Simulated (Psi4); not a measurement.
**B3LYP/def2-SVP (core potential, sweep point 3) run of SbH2Cl (SMILES [H][Sb]([H])[Cl])**

What is the vertical singlet–triplet gap of SbH2Cl at B3LYP/def2-SVP (core potential, sweep point 3)? 

The results are computed with Psi4 1.11.

4 further runs of the same task are left out: 4 set aside as unsound or not needed.

### Step 1. The molecule

SbH2Cl has 4 atoms, charge 0, and is taken as a singlet. As SMILES, `[H][Sb]([H])[Cl]`. The shape comes from GFN2-xTB, which is rough for such elements, and wasn't checked as a minimum.

Bond lengths: Sb1–Cl4 2.339 Å, Sb1–H2 1.703 Å, Sb1–H3 1.703 Å. Angles: H2–Sb1–Cl4 92.2°, H3–Sb1–Cl4 92.3°, H2–Sb1–H3 87.7°.

### Step 2. The energy at B3LYP/def2-SVP (core potential, sweep point 3)

File clh2sb.inp:

```
memory 1600 MB

molecule {
  0 1
  Sb     0.10939625     0.21506973     1.53857722
  H      2.74333431     0.22854348    -0.30968832
  H     -1.07720058     2.52917165    -0.35577874
  Cl    -1.77552997    -2.97278486    -0.87311016
  units au
  symmetry c1
}

set {
  basis def2-SVP
  puream true
  scf_type pk
  dft_radial_points 35
  dft_spherical_points 110
}

energy("b3lyp")
print_variables()
```

Started as:

```
$ psi4 -n 1 clh2sb.inp clh2sb.out
```

clh2sb.out:

```text
[...]
    !!!  WARNING: ECP capability is in beta. Please check occupations closely.  !!!
[...]
  Running in c1 symmetry.
[...]
  Nuclear repulsion =  109.099056930850310
[...]
  Multiplicity = 1
[...]
  Nalpha       = 21
  Nbeta        = 21
[...]
    Number of basis functions: 54
[...]
   @RKS iter   1:  -701.54461684855698   -1.71142e+00   6.36557e-03 DIIS/ADIIS
[...]
   @RKS iter   8:  -701.61224879370127   -8.33165e-09   2.31213e-07 DIIS
[...]
    Orbital Energies [Eh]
    ---------------------
    Doubly Occupied:
       1A   -101.478592     2A     -9.432569     3A     -7.199993
       4A     -7.191994     5A     -7.191619     6A     -5.743291
       7A     -3.975118     8A     -3.969672     9A     -3.965089
      10A     -1.332906    11A     -1.330005    12A     -1.326019
      13A     -1.323552    14A     -1.320316    15A     -0.797717
      16A     -0.582790    17A     -0.370830    18A     -0.366326
      19A     -0.326674    20A     -0.295268    21A     -0.268945
[...]
  @RKS Final Energy:  -701.61224879370127
   => Energetics <=
    Nuclear Repulsion Energy =            109.0990569308503098
    One-Electron Energy =               -1274.1133635385274374
    Two-Electron Energy =                 502.5724284384342013
    DFT Exchange-Correlation Energy =     -39.1703706244583358
    Empirical Dispersion Energy =           0.0000000000000000
    VV10 Nonlocal Energy =                  0.0000000000000000
    Total Energy =                       -701.6122487937012693
[...]
 Multipole Moments:
 ------------------------------------------------------------------------------------
     Multipole            Electronic (a.u.)      Nuclear  (a.u.)        Total (a.u.)
 ------------------------------------------------------------------------------------
 L = 1.  Multiply by 2.5417464519 to convert [e a0] to [Debye]
 Dipole X            :         13.8289361          -13.4506663            0.3782697
 Dipole Y            :         23.4784393          -22.8362372            0.6422020
 Dipole Z            :         21.8869648          -21.3041980            0.5827668
 Magnitude           :                                                    0.9461123
[...]
```

It took 2.6 s on 1 thread of AMD EPYC 7B13 (Zen 3), shared host; peak memory 0.23 GiB.

### Step 3. The triplet at the same level

File job.dat:

```
memory 1600 mb

molecule m {
  0 3
  Sb     0.10939625     0.21506973     1.53857722
  H      2.74333431     0.22854348    -0.30968832
  H     -1.07720058     2.52917165    -0.35577874
  Cl    -1.77552997    -2.97278486    -0.87311016
  units bohr
  symmetry c1
}

set basis def2-SVP
set reference uks
set puream true
set scf_type pk
set dft_radial_points 35
set dft_spherical_points 110
set maxiter 150

energy('b3lyp')
```

Started as:

```
$ psi4 job.dat job.out -n 1
```

job.out:

```text
[...]
    !!!  WARNING: ECP capability is in beta. Please check occupations closely.  !!!
[...]
  Running in c1 symmetry.
[...]
  Nuclear repulsion =  109.099056930850310
[...]
  Multiplicity = 3
[...]
  Nalpha       = 22
  Nbeta        = 20
[...]
    Number of basis functions: 54
[...]
   @UKS iter   1:  -701.37301124089527   -1.53982e+00   6.94238e-03 ADIIS/DIIS
[...]
   @UKS iter   9:  -701.46272703464626   -4.00250e-07   9.49266e-07 DIIS
[...]
   @S^2 Observed:                2.002381164E+00
[...]
    Orbital Energies [Eh]
    ---------------------
    Alpha Occupied:
       1A   -101.493798     2A     -9.449290     3A     -7.217781
       4A     -7.211312     5A     -7.207007     6A     -5.744511
       7A     -3.974344     8A     -3.971022     9A     -3.968650
      10A     -1.332056    11A     -1.330821    12A     -1.329756
      13A     -1.325822    14A     -1.324967    15A     -0.822819
      16A     -0.598827    17A     -0.394743    18A     -0.379928
      19A     -0.354880    20A     -0.312592    21A     -0.304751
      22A     -0.124177
    Alpha Virtual:
      23A     -0.032711    24A      0.021425    25A      0.233257
[...]
  @UKS Final Energy:  -701.46272703464626
   => Energetics <=
    Nuclear Repulsion Energy =            109.0990569308503098
    One-Electron Energy =               -1273.7232269687963253
    Two-Electron Energy =                 502.3123597451643718
    DFT Exchange-Correlation Energy =     -39.1509167418646484
    Empirical Dispersion Energy =           0.0000000000000000
    VV10 Nonlocal Energy =                  0.0000000000000000
    Total Energy =                       -701.4627270346462637
[...]
 Multipole Moments:
 ------------------------------------------------------------------------------------
     Multipole            Electronic (a.u.)      Nuclear  (a.u.)        Total (a.u.)
 ------------------------------------------------------------------------------------
 L = 1.  Multiply by 2.5417464519 to convert [e a0] to [Debye]
 Dipole X            :         13.5913643          -13.4506663            0.1406979
 Dipole Y            :         23.0767109          -22.8362372            0.2404736
 Dipole Z            :         21.5893945          -21.3041980            0.2851965
 Magnitude           :                                                    0.3986985
[...]
```

It took 2.8 s on 1 thread of AMD EPYC 7B13 (Zen 3), shared host; peak memory 0.23 GiB.

### Step 4. Summary of results

Level: B3LYP/def2-SVP (core potential, sweep point 3).

| quantity | value |
| --- | --- |
| singlet: total energy | -701.61225 Eh |
| singlet: dipole moment | 2.40 D |
| singlet: HOMO energy | -7.32 eV |
| singlet: LUMO energy | -1.62 eV |
| singlet: HOMO–LUMO gap | 5.70 eV |
| triplet: total energy | -701.46273 Eh |
| triplet: dipole moment | 1.01 D |
| triplet: HOMO energy (highest over α and β) | -3.38 eV |
| triplet: ⟨S²⟩ | 2.002 |
| vertical energy of the triplet above the singlet | 4.069 eV |

In words: At this shape the triplet lies 4.07 eV (393 kJ/mol) above the singlet.
